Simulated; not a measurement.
# C7H16 (2,2,3-trimethylbutane): UB97-D3(BJ)-ATM/LANL2DZ (density fitting with cc-pVTZ-jkfit, damping of pbe)

What is the energy change on altering one bond length of C7H16 (2,2,3-trimethylbutane) at UB97-D3(BJ)-ATM/LANL2DZ (density fitting with cc-pVTZ-jkfit, damping of pbe)? 

The results are computed with an electronic-structure code.

3 further runs of the same task are left out: 3 set aside as unsound or not needed.

**1. The molecule**

C7H16: 23 atoms, total charge 0, spin state singlet. SMILES: `CC(C)C(C)(C)C`. The coordinates come from a PBE0-D4/def2-TZVP relaxation. This is one conformer, not always the lowest.

Some bond lengths: C1–C2 1.525 Å, C2–C3 1.525 Å, C2–C4 1.552 Å, C4–C5 1.529 Å, C4–C6 1.529 Å, C4–C7 1.527 Å, C1–H8 1.091 Å, C1–H9 1.094 Å, C1–H10 1.093 Å, C2–H11 1.099 Å, C3–H12 1.091 Å, C3–H13 1.094 Å, C3–H14 1.093 Å, C5–H15 1.093 Å, C5–H16 1.094 Å, C5–H17 1.092 Å. Some angles: C1–C2–C3 109.0°, C1–C2–C4 113.8°, C3–C2–C4 113.8°, C2–C4–C5 109.7°, C2–C4–C6 109.7°, C2–C4–C7 112.1°, C5–C4–C6 107.7°, C5–C4–C7 108.8°, C6–C4–C7 108.8°, C1–C2–H11 107.2°.

**2. The energy at UB97-D3(BJ)-ATM/LANL2DZ (density fitting with cc-pVTZ-jkfit, damping of pbe)**

Contents of in.yaml:

```yaml
crystal:
  periodic: [false, false, false]
  atoms:
    - symbol: C
      position_ang: [0.918800, -0.612300, -1.712200]
    - symbol: C
      position_ang: [0.168200, -0.856900, -0.407900]
    - symbol: C
      position_ang: [1.059700, -1.655000, 0.536900]
    - symbol: C
      position_ang: [-0.419900, 0.431200, 0.226300]
    - symbol: C
      position_ang: [-1.232900, 0.067500, 1.468800]
    - symbol: C
      position_ang: [-1.365500, 1.107600, -0.766400]
    - symbol: C
      position_ang: [0.668900, 1.425300, 0.624300]
    - symbol: H
      position_ang: [0.301200, -0.123300, -2.466800]
    - symbol: H
      position_ang: [1.808500, 0.003100, -1.552100]
    - symbol: H
      position_ang: [1.256700, -1.562700, -2.133000]
    - symbol: H
      position_ang: [-0.700800, -1.486500, -0.645400]
    - symbol: H
      position_ang: [0.548400, -1.938300, 1.458000]
    - symbol: H
      position_ang: [1.958600, -1.094000, 0.807500]
    - symbol: H
      position_ang: [1.389900, -2.576400, 0.050500]
    - symbol: H
      position_ang: [-1.750600, 0.950000, 1.854400]
    - symbol: H
      position_ang: [-1.989800, -0.688200, 1.237000]
    - symbol: H
      position_ang: [-0.604100, -0.319000, 2.273200]
    - symbol: H
      position_ang: [-2.128600, 0.408500, -1.122600]
    - symbol: H
      position_ang: [-1.879300, 1.946300, -0.288700]
    - symbol: H
      position_ang: [-0.835900, 1.502000, -1.635700]
    - symbol: H
      position_ang: [1.351500, 1.004300, 1.366100]
    - symbol: H
      position_ang: [1.258900, 1.747700, -0.236900]
    - symbol: H
      position_ang: [0.218100, 2.319000, 1.064700]
basis:
  gaussian: {orbitals: LANL2DZ.json, fitting: {mean_field: cc-pVTZ-jkfit}}
hamiltonian: {xc: {name: B97}, dispersion: {method: d3bjatm, functional: pbe}}
magnetization: {spin_polarized: true, initial_magnetization: 0}
```

The basis set LANL2DZ is read from a file made from the Basis Set Exchange's data (not shown).

Started as:

```
dft run in.yaml --threads 1 --pin off --max-ram 2610MiB --events-out events.jsonl --progress --plain --runs-dir runs
```

Output:

```text
Warning: RAYON_NUM_THREADS=1 ignored (pool sized by the plan → 1); use --threads N
Functional definition: B97
  name "B97"
  parameter cx = 0.1943
  parameter cx0 = 0.8094
  parameter cx1 = 0.5073
  parameter cx2 = 0.7481
  parameter css0 = 0.1737
  parameter css1 = 2.3487
  parameter css2 = -2.4868
  parameter cos0 = 0.9454
  parameter cos1 = 0.7471
  parameter cos2 = -4.5961
  exchange = spin_sum(e_x_unif_s*poly(b97_u_x, cx0, cx1, cx2)) + cx*exact_x
  correlation = spin_sum(e_c_pw_same_spin*poly(b97_u_same, css0, css1, css2))
      + integral(e_c_pw_opposite_spin*poly(b97_u_opposite, cos0, cos1, cos2))
1033 factors; integrals over basis functions are off by at most 7.7e-4 eV
mean field evaluation 1: about -7501.9246 eV, gradient 5.3e1 eV
mean field evaluation 2: about -7493.3308 eV, gradient 6.6e1 eV
mean field evaluation 4: about -7517.1322 eV, gradient 2.3e0 eV
mean field evaluation 8: about -7517.1487 eV, gradient 4.0e-2 eV
mean field -7517.14871615 eV, -276.2501200121 hartree, gradient 5.0e-5 eV, S^2 0.000000; 0 other end points of the search recorded, 0 dependent functions left out
reference -7517.14873923 eV, -276.2501208603 hartree; 29, 29 occupied and 66, 66 virtual orbitals, 1033 factors
Total energy: -7517.74068237 eV, -276.2718743695 hartree
```

Wall time 29 s (1 thread of Arm Neoverse V1, shared host); peak memory 0.48 GiB.

**3. The distorted shape, same level**

Contents of in.yaml:

```yaml
crystal:
  periodic: [false, false, false]
  atoms:
    - symbol: C
      position_ang: [0.559276, -0.836678, -1.820429]
    - symbol: C
      position_ang: [-0.191324, -1.081278, -0.516129]
    - symbol: C
      position_ang: [0.700176, -1.879378, 0.428671]
    - symbol: C
      position_ang: [-0.779424, 0.206822, 0.118071]
    - symbol: C
      position_ang: [-1.592424, -0.156878, 1.360571]
    - symbol: C
      position_ang: [-1.725024, 0.883222, -0.874629]
    - symbol: C
      position_ang: [0.309376, 1.200922, 0.516071]
    - symbol: H
      position_ang: [-0.058324, -0.347678, -2.575029]
    - symbol: H
      position_ang: [1.448976, -0.221278, -1.660329]
    - symbol: H
      position_ang: [0.897176, -1.787078, -2.241229]
    - symbol: H
      position_ang: [-1.060324, -1.710878, -0.753629]
    - symbol: H
      position_ang: [0.188876, -2.162678, 1.349771]
    - symbol: H
      position_ang: [1.958600, -1.094000, 0.807500]
    - symbol: H
      position_ang: [1.030376, -2.800778, -0.057729]
    - symbol: H
      position_ang: [-2.110124, 0.725622, 1.746171]
    - symbol: H
      position_ang: [-2.349324, -0.912578, 1.128771]
    - symbol: H
      position_ang: [-0.963624, -0.543378, 2.164971]
    - symbol: H
      position_ang: [-2.488124, 0.184122, -1.230829]
    - symbol: H
      position_ang: [-2.238824, 1.721922, -0.396929]
    - symbol: H
      position_ang: [-1.195424, 1.277622, -1.743929]
    - symbol: H
      position_ang: [0.991976, 0.779922, 1.257871]
    - symbol: H
      position_ang: [0.899376, 1.523322, -0.345129]
    - symbol: H
      position_ang: [-0.141424, 2.094622, 0.956471]
basis:
  gaussian: {orbitals: LANL2DZ.json, fitting: {mean_field: cc-pVTZ-jkfit}}
hamiltonian: {xc: {name: B97}, dispersion: {method: d3bjatm, functional: pbe}}
magnetization: {spin_polarized: true, initial_magnetization: 0}
```

The basis set LANL2DZ is read from a file made from the Basis Set Exchange's data (not shown).

Started as:

```
dft run in.yaml --threads 1 --pin off --max-ram 2610MiB --events-out events.jsonl --progress --plain --runs-dir runs
```

Output (excerpt; [...] marks lines left out):

```text
Warning: RAYON_NUM_THREADS=1 ignored (pool sized by the plan → 1); use --threads N
[... 2 set-up lines as earlier in the session ...]
[...]
      + integral(e_c_pw_opposite_spin*poly(b97_u_opposite, cos0, cos1, cos2))
1033 factors; integrals over basis functions are off by at most 7.9e-4 eV
[...]
mean field -7515.67314437 eV, -276.1958937493 hartree, gradient 4.3e-5 eV, S^2 0.000000; 0 other end points of the search recorded, 0 dependent functions left out
reference -7515.67316743 eV, -276.1958945969 hartree; 29, 29 occupied and 66, 66 virtual orbitals, 1033 factors
Total energy: -7516.28798138 eV, -276.2184885927 hartree
```

It took 29 s on 1 thread of Arm Neoverse V1, shared host; peak memory 0.48 GiB.

**4. What came out**

At UB97-D3(BJ)-ATM/LANL2DZ (density fitting with cc-pVTZ-jkfit, damping of pbe):

| quantity | value |
| --- | --- |
| first shape: total energy | -276.27187 Eh |
| first shape: dispersion energy | -57.11 kJ/mol |
| distorted shape: total energy | -276.21849 Eh |
| distorted shape: dispersion energy | -59.32 kJ/mol |
| energy change with the C3–H13 bond stretched from 1.094 to 1.531 Å | 1.453 eV |

**Reading.** With the C3–H13 bond stretched from 1.094 to 1.531 Å the energy rises by 1.45 eV (34 kcal/mol). The first shape isn't relaxed at this level, so the change isn't measured from a minimum.
